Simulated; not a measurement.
# TaN: levels of theory, part 4 of 4

Aim: for TaN, compare levels of theory.

DFT PBE, scalar-relativistic, plane waves, PAW, and further levels as typed in the inputs. Earlier steps stand in the parts before.

### 5 Relaxing cell and atoms: r2SCAN

input.yaml reads:

```yaml
crystal:
  lattice:
    - [0.0, 4.4, 4.4]
    - [4.4, 0.0, 4.4]
    - [4.4, 4.4, 0.0]
  atoms:
    - { symbol: Ta, position: [0.0, 0.0, 0.0] }
    - { symbol: Ta, position: [0.0, 0.0, 0.5] }
    - { symbol: Ta, position: [0.0, 0.5, 0.0] }
    - { symbol: Ta, position: [1.0, 0.5, 0.5] }
    - { symbol: Ta, position: [0.5, 0.0, 0.0] }
    - { symbol: Ta, position: [0.5, 1.0, 0.5] }
    - { symbol: Ta, position: [0.5, 0.5, 0.0] }
    - { symbol: Ta, position: [0.5, 0.5, 0.5] }
    - { symbol: "N", position: [0.25, 0.25, 0.25] }
    - { symbol: "N", position: [0.25, 0.25, 0.75] }
    - { symbol: "N", position: [0.25, 0.75, 0.25] }
    - { symbol: "N", position: [0.25, 0.75, 0.75] }
    - { symbol: "N", position: [0.75, 0.25, 0.25] }
    - { symbol: "N", position: [0.75, 0.25, 0.75] }
    - { symbol: "N", position: [0.75, 0.75, 0.25] }
    - { symbol: "N", position: [0.75, 0.75, 0.75] }
scf:
  occupations: { method: gaussian, width: 0.1 }
output:
  forces: true
  stress: true
  eigenvalues: true
  write_density: true
  write_potential: true
  elf: true
  volumetric_format: npy
hamiltonian:
  xc: r2scan
relax:
  f_tol: 0.01
  max_steps: 60
  cell: { stress_tol: 0.05 }
kpoints:
  mp_grid: { grid: [8, 8, 8] }
```

Started as:

```console
dft run input.yaml --threads 4 --pin off --max-ram 10240MiB --backend cpu --events-out ev --progress --plain --runs-dir out
```

Output:

```text
Warning: RAYON_NUM_THREADS=4 ignored (pool sized by the plan → 4); use --threads N
Engine: dft, x86_64-unknown-linux-gnu
Pseudopotentials: kind: paw
Pseudopotential: Ta, paw, valence charge 13, recommended cutoff 500 eV (meta_gga), Ta.paw
Pseudopotential: N, paw, valence charge 5, recommended cutoff 500 eV (meta_gga), N.paw
Functional definition: r2SCAN
  parameter k0 = 0.174
  parameter k1 = 0.065
  parameter a1 = 4.9479
  exchange = r2scan_x(k0 = k0, k1 = k1, a1 = a1)
  correlation = r2scan_c
Crystal: 16 atoms, lattice volume = 170.368 Å³
Basis set: ecut = 500 eV, 4285 PW (Γ), exchange–correlation on 192×192×192 points (64 copies of the dense FFT grid, shifted against one another)
Bands: 88, of which v1, the nominal top of the filled ones, is band 72 counted from 1 (71 counted from 0)
Symmetry: 384 space group operations
Space group: Fm-3m (ITA 225), of the structure as read, at distance tolerance 5.5e-5 Å
k-points: 29 of 512
Non-local potential: Ta, projectors of the file, l = 0: 3, l = 1: 2, l = 2: 2, l = 3: 1
Non-local potential: N, projectors of the file, l = 0: 2, l = 1: 2, l = 2: 1
PAW form: soft (Blöchl's): semilocal exchange-correlation on the pseudo side does not see the compensation charge
PAW frozen core: Ta, regenerated for the run's functional (the file was generated under x = pbe(κ = 0.804, μ = 0.2195149727645171), c = pbe(β = 0.06672455060314922))
PAW frozen core: N, regenerated for the run's functional (the file was generated under x = pbe(κ = 0.804, μ = 0.2195149727645171), c = pbe(β = 0.06672455060314922))
PAW one-centre angular grid: Ta, 590 points (default); XC on 160 Gauss nodes
PAW one-centre angular grid: N, 302 points (default); XC on 160 Gauss nodes
Initial density: superposition of atomic densities (neutral atoms: chi_scale 0, normalization atom), corrected by the library's trained network
Initial wavefunctions: pseudopotential atomic-orbital guess
Functional: x = r2scan, c = r2scan; τ floored in thin density (d = 2e-4 eV/Å³)
SCF iter   1: F=—  HF=-82647.856732 eV  |F-HF|=—  |Δ(HF+E_count)|=         —  Δρ=7.39e-3  dr2=2.96e-2  dr2_τ=1.05e0  ethr=1.77e-3  ⟨swp⟩=5.7  Hψ=9850  notcnv=0  defer=1
preconditioner: auto → Kerker (q_TF=auto, 2.653 Å⁻¹)  [metal: Δε(μ)=0.011 eV  Ē_g=10.182 eV  σ=0.100 eV  W_gap=0.06  n_scr=58 (ndim 8)  ℏωp=25.4 eV  f_vac=0.000  D(μ)=8.91/eV (n_scr^D=64)]
SCF iter   2: F=—  HF=-82648.425296 eV  |F-HF|=—  |Δ(HF+E_count)|=   5.69e-1  Δρ=6.28e-3  dr2=4.42e-2  dr2_τ=2.59e-3  ethr=2.05e-5  ⟨swp⟩=2.0  Hψ=5282  notcnv=0  defer=208
SCF iter   3: F=—  HF=-82648.426447 eV  |F-HF|=—  |Δ(HF+E_count)|=   1.15e-3  Δρ=4.11e-3  dr2=1.55e-2  dr2_τ=1.26e-3  ethr=2.05e-5  ⟨swp⟩=2.3  Hψ=3033  notcnv=0  defer=208
SCF iter   4: F=—  HF=-82648.431714 eV  |F-HF|=—  |Δ(HF+E_count)|=   5.27e-3  Δρ=1.36e-3  dr2=2.77e-3  dr2_τ=2.44e-4  ethr=1.07e-5  ⟨swp⟩=2.0  Hψ=3477  notcnv=0  defer=208
SCF iter   5: F=—  HF=-82648.431473 eV  |F-HF|=—  |Δ(HF+E_count)|=   2.42e-4  Δρ=3.71e-4  dr2=2.24e-4  dr2_τ=6.12e-6  ethr=1.93e-6  ⟨swp⟩=2.0  Hψ=3402  notcnv=0  defer=208
SCF iter   6: F=—  HF=-82648.431463 eV  |F-HF|=—  |Δ(HF+E_count)|=   9.87e-6  Δρ=4.73e-5  dr2=3.38e-6  dr2_τ=7.24e-8  ethr=1.56e-7  ⟨swp⟩=2.0  Hψ=3465  notcnv=0  defer=208
SCF iter   7: F=—  HF=-82648.431130 eV  |F-HF|=—  |Δ(HF+E_count)|=   3.33e-4  Δρ=1.24e-5  dr2=2.61e-7  dr2_τ=1.73e-8  ethr=2.35e-9  ⟨swp⟩=2.5  Hψ=4660  notcnv=0  defer=208
SCF iter   8: F=-82648.431130 eV  HF=-82648.431130 eV  |F-HF|=3.39e-8  |Δ(HF+E_count)|=   9.43e-8  Δρ=6.24e-6  dr2=6.98e-8  dr2_τ=2.95e-9  ethr=6.94e-11  ⟨swp⟩=14.2  Hψ=17387  notcnv=0
SCF 1 converged in 8 iterations: F = -82648.431130 eV  dr2 = 6.98e-8
relax step   1: F+E_penalty+E_count = -82648.43113004 eV  Δ(F+E_penalty+E_count) = +0.000e0 eV  max|allowed force component| = 1.882e-28 eV/Å  Δτ_max = 0.0000 Å  P = -0.829 GPa  Ω = 170.368 Å³  (8 SCF iters, dr2 threshold 1.00e-7 eV, accepted)
[... 11 lines left out ...]
relax step   2: F+E_penalty+E_count = -82648.43225086 eV  Δ(F+E_penalty+E_count) = -1.121e-3 eV  max|allowed force component| = 1.700e-28 eV/Å  Δτ_max = 0.0000 Å  P = +0.420 GPa  Ω = 169.763 Å³  energy of the carried Pulay correction = +3.396e-4 eV  (5 SCF iters, dr2 threshold 1.60e-6 eV, accepted)
[... 9 lines left out ...]
relax step   3: F+E_penalty+E_count = -82648.43240076 eV  Δ(F+E_penalty+E_count) = -1.499e-4 eV  max|allowed force component| = 2.172e-28 eV/Å  Δτ_max = 0.0000 Å  P = -0.003 GPa  Ω = 169.966 Å³  energy of the carried Pulay correction = +2.255e-4 eV  (5 SCF iters, dr2 threshold 4.42e-7 eV, accepted)
[... 8 lines left out ...]
relax step   4: F+E_penalty+E_count = -82648.43212742 eV  Δ(F+E_penalty+E_count) = +2.733e-4 eV  max|allowed force component| = 7.286e-29 eV/Å  Δτ_max = 0.0000 Å  P = -0.002 GPa  Ω = 169.966 Å³  stress off target by 2.12e-3 GPa  SCF on the basis re-selected at this cell (its energy is not comparable with the rows above)  (4 SCF iters)
basis re-selected at this cell: Δ(F+E_penalty+E_count) = +2.733e-4 eV, ΔP = +0.001 GPa vs the last step (what re-selecting the basis moved, of the pressure what is left beyond the Pulay correction that the steps carried, after the strain that the cell walked since its last selection, with what the two solves' SCF thresholds leave and, on support functions, any second-order correction that the steps lacked; it is no measure of the basis error at this ecutwfc). This SCF's stress stands 2.12e-3 GPa from its target on what of the cell is left free (relax.cell.stress_tol is 5.00e-2 GPa) and its largest allowed force component is 7.29e-29 eV/Å (relax.f_tol is 1.00e-2 eV/Å): within both
SCF converged after 4 iterations
Free energy (F): -82648.432127 eV
Harris-Foulkes:  -82648.432127 eV  (|F-HF|=1.31e-10)
Internal energy: -82648.388167 eV  (E = F + TS)
E sigma→0 (E₀):  -82648.410147 eV
Entropy (-TS):   -0.043960 eV (-2.748 meV/atom)
Fermi energy:    21.786357 eV
--- Per-component energies (eV) ---
  E_band       = -477.019424
  E_kinetic    = 4025.057149
  E_local      = -4670.040351  (includes V_loc(G=0)·N_el)
  E_nonlocal   = 477.634740
  E_hartree    = 1579.051238
  E_xc         = -2126.695929
  E_vxc        = -2470.072071  (∫ρ·V_xc dr)
  E_paw        = -68418.393135  (= ΣΔE_a)
  E_vpaw       = -1125.378692  (= ΣTr[D̂ρ^β])
  E_aug_tail   = 0.000661  (compensation charges beyond the density's cutoff)
  E_vtau       = 127.676126  (kinetic-family band-sum trace: ∫τ·v_τ [+ j·A + Jᵃ·Aᵃ] dr)
  E_ewald      = -13508.715782
  E_core_change = -6.286759  (= ΣΔE_core)
  E_smearing   = -0.043960  (= −TS)
  E_closure    = 0.000000  (closes the sum)
  Σ components = -82648.432127   (vs F -82648.432127, Δ=0.00e0)
--- Forces (eV/Å), atoms counted from 1 ---
  atom   1  Ta     0.00000000    -0.00000000     0.00000000
  atom   2  Ta     0.00000000    -0.00000000     0.00000000
  atom   3  Ta     0.00000000    -0.00000000     0.00000000
  atom   4  Ta     0.00000000    -0.00000000    -0.00000000
  atom   5  Ta     0.00000000     0.00000000    -0.00000000
  atom   6  Ta     0.00000000    -0.00000000     0.00000000
  atom   7  Ta     0.00000000    -0.00000000     0.00000000
  atom   8  Ta     0.00000000    -0.00000000     0.00000000
  atom   9  N     -0.00000000    -0.00000000     0.00000000
  atom  10  N      0.00000000    -0.00000000    -0.00000000
  atom  11  N      0.00000000     0.00000000     0.00000000
  atom  12  N      0.00000000     0.00000000     0.00000000
  atom  13  N      0.00000000     0.00000000     0.00000000
  atom  14  N     -0.00000000     0.00000000     0.00000000
  atom  15  N      0.00000000     0.00000000    -0.00000000
  atom  16  N      0.00000000     0.00000000     0.00000000
  max |Σ_I F_I| component: 4.50e-28 eV/Å
--- Stress (GPa, compression-positive) ---
       -0.002119       0.000000       0.000000
        0.000000      -0.002119       0.000000
        0.000000       0.000000      -0.002119
  P = ⅓ Tr σ = -0.0021 GPa (-0.021 kbar)
--- Band table (eV; the first three rows and the last of 29) ---
  k-point 0: bands = ["-49.6929", "-49.6324", "-49.6324", "-49.6324", "-49.6324", "-49.6126", "-49.6126", "-49.6126", "-16.1660", "-16.1660", "-16.1660", "-16.1660", "-16.0230", "-16.0230", "-16.0230", "-15.5709", "-15.5709", "-15.5709", "-15.5709", "-15.5709", "-15.5709", "-15.3627", "-15.3627", "-15.3627", "-15.3627", "-15.3627", "-15.3627", "-15.3627", "-15.3627", "-15.2813", "-15.2813", "-15.2813", "1.7974", "3.0023", "3.0023", "3.0023", "4.7743", "4.7743", "4.7743", "4.7743", "10.9766", "10.9766", "10.9766", "10.9766", "13.8067", "13.8067", "13.8067", "13.8067", "13.8067", "13.8067", "13.8067", "13.8067", "14.7002", "14.7002", "14.7002", "16.1825", "16.1825", "16.1825", "16.7884", "16.7884", "16.7884", "16.7884", "16.7884", "16.7884", "17.6393", "17.6393", "17.6393", "19.6337", "19.6337", "19.6337", "21.9699", "21.9699", "23.5552", "23.7247", "23.7247", "23.7247", "23.7247", "23.7247", "23.7247", "23.7247", "23.7247", "23.8600", "23.8600", "23.8600", "23.8600", "24.0574", "24.0574", "24.0574"]
[... 3 lines left out ...]
--- Relaxed structure (3 steps of the walk, 3 accepted, 1 SCFs on fresh bases) ---
  F+E_penalty+E_count = -82648.43212742 eV   max|allowed force component| = 7.286e-29 eV/Å   (the final SCF, on the basis selected at the relaxed cell)
  cell:  # Å, volume = 169.9658 Å³
    - [2.3311327050497326e-33, 4.396534898854398, 4.396534898854398]
    - [4.396534898854398, 2.161711584955954e-32, 4.396534898854398]
    - [4.396534898854398, 4.396534898854398, 1.7553556653325306e-32]
  atoms:
    - { symbol: Ta, position: [2.042866697565585e-36, -1.259381902221612e-35, 2.2779655677226095e-36] }
    - { symbol: Ta, position: [9.981151784420376e-34, 9.981151784420376e-34, 0.5] }
    - { symbol: Ta, position: [0.0, 0.5, 0.0] }
    - { symbol: Ta, position: [1.0, 0.5, 0.5] }
    - { symbol: Ta, position: [0.5, 0.0, 0.0] }
    - { symbol: Ta, position: [0.5, 1.0, 0.5] }
    - { symbol: Ta, position: [0.5, 0.5, 0.0] }
    - { symbol: Ta, position: [0.5, 0.5, 0.5] }
    - { symbol: N, position: [0.25, 0.25, 0.25] }
    - { symbol: N, position: [0.25, 0.25, 0.75] }
    - { symbol: N, position: [0.25, 0.75, 0.25] }
    - { symbol: N, position: [0.25, 0.75, 0.75] }
    - { symbol: N, position: [0.75, 0.25, 0.25] }
    - { symbol: N, position: [0.75, 0.25, 0.75] }
    - { symbol: N, position: [0.75, 0.75, 0.25] }
    - { symbol: N, position: [0.75, 0.75, 0.75] }
```

Run time: 30 s. Hardware: 4 threads of Intel Xeon 6975P-C (Granite Rapids), shared host; peak memory 1.4 GiB.

The steps of the relaxation:

```
step  E - E(step 1) (eV/cell)  largest force component (eV/Å)  pressure (GPa)  volume (Å³)
   1                   0.0000                          0.0000           -0.83       170.37
   2                  -0.0011                          0.0000            0.42       169.76
   3                  -0.0013                          0.0000            0.00       169.97
   4                  -0.0010                          0.0000            0.00       169.97
```

Step 1 is the start. Step 4 repeats the geometry before it on a plane-wave basis chosen anew for that cell, so its energy need not be comparable with the rows above.

|  | before | after | change |
| --- | --- | --- | --- |
| a (Å) | 6.223 | 6.218 | -0.1 % |
| b (Å) | 6.223 | 6.218 | -0.1 % |
| c (Å) | 6.223 | 6.218 | -0.1 % |
| volume (Å³/atom) | 10.65 | 10.62 | -0.2 % |
| shortest distance (Å) | 2.200 | 2.198 | -0.1 % |
| space group (0.01 Å) | Fm-3m | Fm-3m | same |

The run keeps the 384 symmetry operations of the start, so it could not have lowered the symmetry.

Density in a lattice plane of the grid's cell (edges 6.22 and 6.22 Å, at 0.000 of the third edge), which holds Ta.

Ten even steps from ' ' (0.23 e/Å³) to '@' (4.31 e/Å³):
```
@@@@@@**..        ..++@@@@@@@@**..        ..++@@
##%%%%++::          ..==##%%%%++::          ..==
..----::..              ..----::..              
                                                
                                                
                                                
..              ..::----..              ..::----
##==..          ::++%%%%##==..          ::++%%%%
@@@@++..        ..**@@@@@@@@++..        ..**@@@@
**@@@@==          ==@@@@**@@@@==          ==@@@@
@@@@@@**..        ..++@@@@@@@@**..        ..++@@
##%%%%++::          ..==##%%%%++::          ..==
..----::..              ..----::..              
                                                
                                                
                                                
..              ..::----..              ..::----
##==..          ::++%%%%##==..          ::++%%%%
@@@@++..        ..**@@@@@@@@++..        ..**@@@@
**@@@@==          ==@@@@**@@@@==          ==@@@@
```
Columns run along the first of these edges and rows up along the second, over one cell in 24 and 20 even steps from the bottom left corner. Atoms in the plane (fractional): Ta at (0.00, 0.00), Ta at (1.00, 0.50), Ta at (0.50, 0.00), Ta at (0.50, 0.50).

ELF in the same plane.

Ten even steps from '0' (0.00) to '9' (0.73):
```
558952222488558952222488
999952233248999952233248
577632234322577632234322
222222233332222222233332
222222222222222222222222
223333222222223333222222
522343223677522343223677
984233225999984233225999
588422225985588422225985
039832223893039832223893
558952222488558952222488
999952233248999952233248
577632234322577632234322
222222233332222222233332
222222222222222222222222
223333222222223333222222
522343223677522343223677
984233225999984233225999
588422225985588422225985
039832223893039832223893
```
Columns run along the first of these edges and rows up along the second, over one cell in 24 and 20 even steps from the bottom left corner. Atoms in the plane (fractional): Ta at (0.00, 0.00), Ta at (1.00, 0.50), Ta at (0.50, 0.00), Ta at (0.50, 0.50).

Both are smooth fields of the valence electrons: close to the nuclei they are not physical.

Maxima of ELF outside the ion cores: 0.80 in the shell around N, 0.6 Å from N.

### 6 Summary of results

The summary covers parts 1 to 4.

```
step   level  volume (Å³/atom)  pressure (GPa)  energy (eV)  gap on the mesh (eV)  time
   2     PBE             10.77             0.0   -82543.315                  0.00  20 s
   3     LDA             10.28             0.0   -80469.616                  0.00  31 s
   4  PBEsol             10.47             0.0   -81496.445                  0.00  33 s
   5  r2SCAN             10.62             0.0   -82648.410                  0.00  30 s
```

Totals of different systems or levels have different zeros; only balanced differences at one level mean anything.

| quantity | value |
| --- | --- |
| relaxed cell, step 2 (conventional) | a = 4.417 Å, b = 4.417 Å, c = 4.417 Å, α = 90.00°, β = 90.00°, γ = 90.00° |

All levels find no gap on the mesh. Spin-orbit coupling is left out for Ta.
